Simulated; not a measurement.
**Manganese, hcp: r²SCAN0 at the r²SCAN geometry**

How do the levels and moments change when part of the exchange is made exact, and what does it cost? The cell comes from an earlier r²SCAN relaxation. Exact exchange is dear, so the k-mesh is coarse, and r²SCAN is run on the same mesh for comparison.

Program: an electronic-structure code. Level of theory: DFT, plane waves (500 eV) with PBE-made PAW files, scalar-relativistic; functionals as named at each step. These are calculated values, not measurements.

**1. The structure to begin with**

Symmetry: P6_3/mmc, No. 194, hexagonal system. Conventional cell: a = 2.828 Å, b = 2.828 Å, c = 4.279 Å, α = 90.00°, β = 90.00°, γ = 120.00°. Mn (site symmetry -6m2) is surrounded by 12 Mn at 2.69 to 2.83 Å.

As a file:

```cif
data_structure
_symmetry_space_group_name_H-M 'P6_3/mmc'
_symmetry_Int_Tables_number 194
_cell_length_a 2.8282
_cell_length_b 2.8282
_cell_length_c 4.2785
_cell_angle_alpha 90.000
_cell_angle_beta 90.000
_cell_angle_gamma 120.000
_cell_volume 29.64
loop_
_atom_site_label
_atom_site_type_symbol
_atom_site_symmetry_multiplicity
_atom_site_Wyckoff_symbol
_atom_site_fract_x
_atom_site_fract_y
_atom_site_fract_z
_atom_site_occupancy
Mn1 Mn 2 c 0.33333 0.66667 0.25000 1
```

Starting moments (μB): +3.71, -3.71.

**2. r²SCAN on the coarse mesh**

The run with r²SCAN.

input.yaml

```yaml
crystal:
  lattice:
    - [2.8281609042, 0.0, 0.0]
    - [-1.4140804521, 2.449259189, 0.0]
    - [0.0, 0.0, 4.2785271228]
  atoms:
    - { symbol: Mn, position: [0.3333333333, 0.6666666667, 0.25], spin: 3.709 }
    - { symbol: Mn, position: [0.6666666667, 0.3333333333, 0.75], spin: -3.709 }
hamiltonian:
  xc: r2scan
  pseudopotentials:
    kind: paw
    paw:
      Mn: "pseudopotentials/Mn.paw"
basis:
  ecutwfc: 500
  fft_grid_basis: typed
kpoints:
  mp_grid: { grid: [7, 7, 4], shift: [0, 0, 0] }
magnetization:
  spin_polarized: true
scf:
  occupations: { method: fermi_dirac, width: 0.1 }
```

Command:

```sh
> dft run input.yaml --threads 4 --pin off --max-ram 8192MiB --backend cpu --events-out ev --progress --plain --runs-dir out
```

What it wrote:

```text
Warning: RAYON_NUM_THREADS=4 ignored (pool sized by the plan → 4); use --threads N
Engine: dft, aarch64-unknown-linux-gnu
Pseudopotentials: kind: paw
Pseudopotential: Mn, paw, valence charge 15, recommended cutoff 500 eV (meta_gga), <dir>
Functional definition: r2SCAN
  parameter k0 = 0.174
  parameter k1 = 0.065
  parameter a1 = 4.9479
  exchange = r2scan_x(k0 = k0, k1 = k1, a1 = a1)
  correlation = r2scan_c
Crystal: 2 atoms, lattice volume = 29.637 Å³
Basis set: ecut = 500 eV, 735 PW (Γ), exchange–correlation on 96×96×128 points (64 copies of the dense FFT grid, shifted against one another)
Bands: 23, of which v1, the nominal top of the filled ones, is band 15 counted from 1 (14 counted from 0)
Symmetry: 12 space group operations
Space group: P-6m2 (ITA 187), of the structure as read, at distance tolerance 3.1e-5 Å
Magnetic group: BNS 194.267 (UNI 1497), of the structure as read, at distance tolerance 3.1e-5 Å
k-points: 24 of 196 (time reversal used)
Non-local potential: Mn, projectors of the file, l = 0: 3, l = 1: 2, l = 2: 3, l = 3: 1
PAW form: soft (Blöchl's): semilocal exchange-correlation on the pseudo side does not see the compensation charge
PAW frozen core: Mn, regenerated for the run's functional (the file was generated under x = pbe(κ = 0.804, μ = 0.2195149727645171), c = pbe(β = 0.06672455060314922))
PAW one-centre angular grid: Mn, 590 points (default); XC on 160 Gauss nodes
Initial density: superposition of atomic densities (chi_scale 0.1, normalization cell)
Starting moments: Σ|m| = 7.418 μB on 2 of 2 sites
Starting magnetic order: antiferromagnet; an inversion exchanges its spin sublattices: spin-degenerate at every k-point
Initial wavefunctions: pseudopotential atomic-orbital guess
Functional: x = r2scan, c = r2scan; τ floored in thin density (d = 2e-4 eV/Å³)
iter 1 solved again at ethr=2.35e-3 eV; its pass at ethr=3.10e-3 eV (dr2=7.04e-1 eV) is discarded
SCF iter   1: F=—  HF=-7807.302998 eV  |F-HF|=—  |Δ(HF+E_count)|=         —  Δρ=3.20e-2 (↑3.20e-2 ↓3.20e-2)  dr2=8.86e-1  dr2_τ=4.49e-3  dr2_m=3.75e-2  M=0.000 μB ∫|m|=7.305 μB  β_m=0.30  ethr=2.35e-3  ⟨swp⟩=2.0  Hψ=5804  notcnv=0
Mixer restart at iter 1: flushing history
preconditioner: auto → none  [metal: Δε(μ)=0.117 eV  Ē_g=8.056 eV  σ=0.100 eV  W_gap=0.28  n_scr=8 (ndim 8)  ℏωp=25.5 eV  f_vac=0.000  D(μ)=2.25/eV (n_scr^D=22)  sad-step TF]
SCF iter   2: F=—  HF=-7807.113372 eV  |F-HF|=—  |Δ(HF+E_count)|=   1.90e-1  Δρ=2.12e-2 (↑2.12e-2 ↓2.12e-2)  dr2=9.34e-2  dr2_τ=3.87e-3  dr2_m=9.24e-2  M=0.000 μB ∫|m|=7.481 μB  β_m=0.30  ethr=2.35e-3  ⟨swp⟩=3.0  Hψ=1950  notcnv=0  κ⁻¹=1.0e0(r=1)
SCF iter   3: F=—  HF=-7807.343910 eV  |F-HF|=—  |Δ(HF+E_count)|=         —  Δρ=2.37e-2 (↑2.37e-2 ↓2.37e-2)  dr2=3.62e-2  dr2_τ=2.38e-3  dr2_m=1.34e-1  M=-0.000 μB ∫|m|=7.684 μB  β_m=0.30  ethr=3.11e-4  ⟨swp⟩=2.0  Hψ=1794  notcnv=0  defer=18
Mixer restart at iter 3: flushing history
SCF iter   4: F=—  HF=-7807.478619 eV  |F-HF|=—  |Δ(HF+E_count)|=   1.35e-1  Δρ=1.75e-2 (↑1.75e-2 ↓1.75e-2)  dr2=1.88e-2  dr2_τ=1.46e-3  dr2_m=7.38e-2  M=-0.000 μB ∫|m|=7.712 μB  β_m=0.30  ethr=1.21e-4  ⟨swp⟩=2.4  Hψ=1820  notcnv=0  defer=18  κ⁻¹=1.0e0(r=1)
SCF iter   5: F=—  HF=-7807.672846 eV  |F-HF|=—  |Δ(HF+E_count)|=   1.94e-1  Δρ=2.28e-3 (↑2.28e-3 ↓2.28e-3)  dr2=2.89e-3  dr2_τ=3.82e-5  dr2_m=6.43e-4  M=0.000 μB ∫|m|=7.788 μB  β_m=0.30  ethr=6.26e-5  ⟨swp⟩=2.2  Hψ=2158  notcnv=0  defer=18  κ⁻¹=1.1e-3(r=2)
SCF iter   6: F=—  HF=-7807.676086 eV  |F-HF|=—  |Δ(HF+E_count)|=   3.24e-3  Δρ=1.24e-3 (↑1.24e-3 ↓1.24e-3)  dr2=2.75e-4  dr2_τ=8.12e-6  dr2_m=3.11e-4  M=-0.000 μB ∫|m|=7.796 μB  β_m=0.30  ethr=9.64e-6  ⟨swp⟩=2.0  Hψ=1456  notcnv=0  defer=18  κ⁻¹=8.1e-4(r=3)
SCF iter   7: F=—  HF=-7807.678628 eV  |F-HF|=—  |Δ(HF+E_count)|=   2.54e-3  Δρ=8.08e-4 (↑8.07e-4 ↓8.08e-4)  dr2=7.57e-5  dr2_τ=2.09e-6  dr2_m=1.49e-4  M=0.000 μB ∫|m|=7.807 μB  β_m=0.30  ethr=9.17e-7  ⟨swp⟩=2.0  Hψ=1634  notcnv=0  defer=18  κ⁻¹=2.0e-4(r=4)
SCF iter   8: F=—  HF=-7807.680573 eV  |F-HF|=—  |Δ(HF+E_count)|=   1.95e-3  Δρ=5.43e-4 (↑5.33e-4 ↓5.43e-4)  dr2=5.31e-5  dr2_τ=1.69e-6  dr2_m=6.34e-5  M=-0.000 μB ∫|m|=7.826 μB  β_m=0.30  ethr=2.52e-7  ⟨swp⟩=3.0  Hψ=2080  notcnv=0  defer=18  κ⁻¹=3.7e-5(r=5)
SCF iter   9: F=—  HF=-7807.681154 eV  |F-HF|=—  |Δ(HF+E_count)|=   5.81e-4  Δρ=1.47e-4 (↑1.47e-4 ↓1.43e-4)  dr2=7.34e-6  dr2_τ=1.09e-7  dr2_m=3.70e-6  M=0.000 μB ∫|m|=7.835 μB  β_m=0.30  ethr=1.77e-7  ⟨swp⟩=2.1  Hψ=1868  notcnv=0  defer=18  κ⁻¹=1.5e-5(r=6)
SCF iter  10: F=—  HF=-7807.681207 eV  |F-HF|=—  |Δ(HF+E_count)|=   5.31e-5  Δρ=1.04e-4 (↑1.03e-4 ↓1.04e-4)  dr2=1.41e-6  dr2_τ=3.80e-8  dr2_m=2.40e-6  M=-0.000 μB ∫|m|=7.837 μB  β_m=0.30  ethr=2.45e-8  ⟨swp⟩=2.0  Hψ=1493  notcnv=0  defer=18  κ⁻¹=7.6e-6(r=7)
SCF iter  11: F=—  HF=-7807.681249 eV  |F-HF|=—  |Δ(HF+E_count)|=   4.17e-5  Δρ=6.62e-5 (↑6.62e-5 ↓6.36e-5)  dr2=3.66e-7  dr2_τ=1.21e-8  dr2_m=1.01e-6  M=0.000 μB ∫|m|=7.838 μB  β_m=0.30  ethr=4.71e-9  ⟨swp⟩=2.0  Hψ=1878  notcnv=0  defer=18  κ⁻¹=5.6e-6(r=8)
SCF iter  12: F=—  HF=-7807.681274 eV  |F-HF|=—  |Δ(HF+E_count)|=   2.48e-5  Δρ=1.79e-5 (↑1.78e-5 ↓1.79e-5)  dr2=3.72e-8  dr2_τ=1.86e-9  dr2_m=6.60e-8  M=0.000 μB ∫|m|=7.840 μB  β_m=0.30  ethr=1.22e-9  ⟨swp⟩=3.0  Hψ=2163  notcnv=0  defer=18  κ⁻¹=1.6e-7(r=8)
SCF iter  13: F=—  HF=-7807.681274 eV  |F-HF|=—  |Δ(HF+E_count)|=   6.48e-7  Δρ=1.13e-5 (↑1.13e-5 ↓1.13e-5)  dr2=1.80e-8  dr2_τ=7.81e-10  dr2_m=2.34e-8  M=0.000 μB ∫|m|=7.840 μB  β_m=0.30  ethr=1.24e-10  ⟨swp⟩=2.2  Hψ=1838  notcnv=0  defer=18  κ⁻¹=3.7e-6(r=8)
SCF iter  14: F=—  HF=-7807.681275 eV  |F-HF|=—  |Δ(HF+E_count)|=   3.09e-7  Δρ=2.85e-6 (↑2.81e-6 ↓2.85e-6)  dr2=3.02e-9  dr2_τ=3.59e-11  dr2_m=1.22e-9  M=-0.000 μB ∫|m|=7.841 μB  β_m=0.30  ethr=5.99e-11  ⟨swp⟩=2.6  Hψ=1877  notcnv=0  defer=18  κ⁻¹=1.4e-6(r=8)
SCF iter  15: F=-7807.681275 eV  HF=-7807.681275 eV  |F-HF|=2.47e-9  |Δ(HF+E_count)|=   4.03e-8  Δρ=3.33e-6 (↑3.33e-6 ↓3.33e-6)  dr2=8.56e-9  dr2_τ=2.19e-11  dr2_m=5.70e-10  M=-0.000 μB ∫|m|=7.841 μB  ethr=1.01e-11  ⟨swp⟩=1.6  Hψ=2879  notcnv=0
SCF 1 converged in 15 iterations: F = -7807.681275 eV  dr2 = 8.56e-9
this state was not tested for a lower state beside it, because the mixer in use, unlike msr1, does not test its closes by its own steps (another_mixer; see scf.mixing.algorithm and scf.lower_state_search)
SCF converged after 15 iterations
Magnetization: -0.0000 μB (15.0000 up, 15.0000 down)
Absolute magnetization: 7.8405 μB (∫|ρ↑−ρ↓|, with the PAW one-centre terms)
Spin contamination: 3.6476 ħ² per cell (⟨S²⟩ above its minimum at these occupations)
Per-site moments (μB) at R_I (Å): [(3.710702481661091, 1.1101242798876576), (-3.710702544277487, 1.1101242798876576)]
Free energy (F): -7807.681275 eV
Harris-Foulkes:  -7807.681275 eV  (|F-HF|=2.47e-9)
Internal energy: -7807.628450 eV  (E = F + TS)
E sigma→0 (E₀):  -7807.654862 eV
Entropy (-TS):   -0.052825 eV (-26.412 meV/atom)
Fermi energy:    14.868088 eV
--- Per-component energies (eV) ---
  E_band       = -527.718773
  E_kinetic    = 600.654646
  E_local      = -3817.796057  (includes V_loc(G=0)·N_el)
  E_nonlocal   = 495.647258
  E_hartree    = 1563.610568
  E_xc         = -216.890609
  E_vxc        = -319.461871  (∫ρ·V_xc dr)
  E_paw        = -2625.579568  (= ΣΔE_a)
  E_vpaw       = -636.078702  (= ΣTr[D̂ρ^β])
  E_aug_tail   = -0.000009  (compensation charges beyond the density's cutoff)
  E_vtau       = 22.102170  (kinetic-family band-sum trace: ∫τ·v_τ [+ j·A + Jᵃ·Aᵃ] dr)
  E_ewald      = -3806.708592
  E_core_change = -0.566086  (= ΣΔE_core)
  E_smearing   = -0.052825  (= −TS)
  E_closure    = 0.000000  (closes the sum)
  Σ components = -7807.681275   (vs F -7807.681275, Δ=0.00e0)
```

It took 3.7 s on 4 threads of Arm Neoverse V2, shared host; peak memory 0.39 GiB.

[end of part 1 of 2]
